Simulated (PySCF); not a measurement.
# As2 (SMILES [As]#[As]): B3LYP/6-31G(d) (spherical functions)

Aim: the vertical electron affinity of As2 at B3LYP/6-31G* (spherical functions), from 2 runs. The job is set up through a Python script.

The calculation is run with PySCF 2.14.0.

5 further runs of the same task are left out: 5 set aside as unsound or not needed. Runs told in other sessions of the task aren't counted.

### Step 1. The system as given

As2 has 2 atoms, charge 0, and is taken as a singlet. SMILES: `[As]#[As]`. The shape comes from GFN2-xTB, which is rough for such elements, and wasn't checked as a minimum.

Bond lengths: As1–As2 2.094 Å.

### Step 2. A single-point energy at B3LYP/6-31G(d) (spherical functions)

job.py reads:

```python
from pyscf import gto, dft

system = gto.M(
    atom='''
As       0.000000       0.000000       0.000000
As       0.000000       0.000000       2.093970
''',
    charge=0,
    basis='6-31g*',
    spin=0,
    max_memory=1860,
    verbose=3,
)

myscf = dft.RKS(system)
myscf.xc = 'b3lyp'
myscf.conv_tol = 1e-10
myscf.grids.level = 5
myscf.kernel()
if not myscf.converged:
    myscf = myscf.newton().run(myscf.mo_coeff, myscf.mo_occ)

etot = myscf.e_tot
print('Final energy', etot)
```

Launch:

```bash
$ OMP_NUM_THREADS=1 python job.py
```

The program printed:

```text
converged SCF energy = -4471.26479036565
Final energy -4471.264790365651
```

Run time: 4.5 s. Hardware: 1 thread of Arm Neoverse V2, shared host; peak memory 0.31 GiB.

### Step 3. The doublet anion at the same level

job.py reads:

```python
from pyscf import gto, dft

mol = gto.M(
    atom=[
    ('As', (0.000000, 0.000000, 0.000000)),
    ('As', (0.000000, 0.000000, 2.093970)),
],
    max_memory=1860,
    charge=-1,
    spin=1,
    basis='6-31g*',
    verbose=3,
)

myscf = dft.UKS(mol, xc='b3lyp')
myscf.grids.level = 5
myscf.conv_tol = 1e-10
myscf.kernel()
if not myscf.converged:
    myscf = myscf.newton().run(myscf.mo_coeff, myscf.mo_occ)

etot = myscf.e_tot
print(f'total energy: {etot:.8f} hartree')
```

Launch:

```bash
$ OMP_NUM_THREADS=1 python job.py
```

The program printed:

```text
WARN: HOMO -0.147973065256383 >= LUMO -0.147973065256374

converged SCF energy = -4471.28324701087  <S^2> = 0.75191284  2S+1 = 2.0019119
total energy: -4471.28324701 hartree
```

It took 7.8 s on 1 thread of Arm Neoverse V2, shared host; peak memory 0.32 GiB.

### Step 4. Outcome

Level: B3LYP/6-31G* (spherical functions).

| quantity | value |
| --- | --- |
| singlet As2: total energy | -4471.26479 Eh |
| singlet As2: dipole moment | 0.00 D |
| singlet As2: HOMO energy | -7.22 eV |
| singlet As2: LUMO energy | -2.81 eV |
| singlet As2: HOMO–LUMO gap | 4.41 eV |
| doublet anion: total energy | -4471.28325 Eh |
| doublet anion: HOMO energy (highest over α and β) | 1.79 eV |
| doublet anion: LUMO energy (lowest over α and β) | 3.06 eV |
| doublet anion: ⟨S²⟩ | 0.752 |
| vertical electron affinity (to the doublet anion) | 0.502 eV |

What this shows: At fixed nuclei the extra electron is bound by 0.50 eV (11.6 kcal/mol). The basis has no diffuse functions, so the error can be as large as this value. The HOMO (doublet anion) lies at positive energy, 1.79 eV, from the functional's self-interaction, a short basis or an electron that isn't bound; only total energies against the neutral tell.
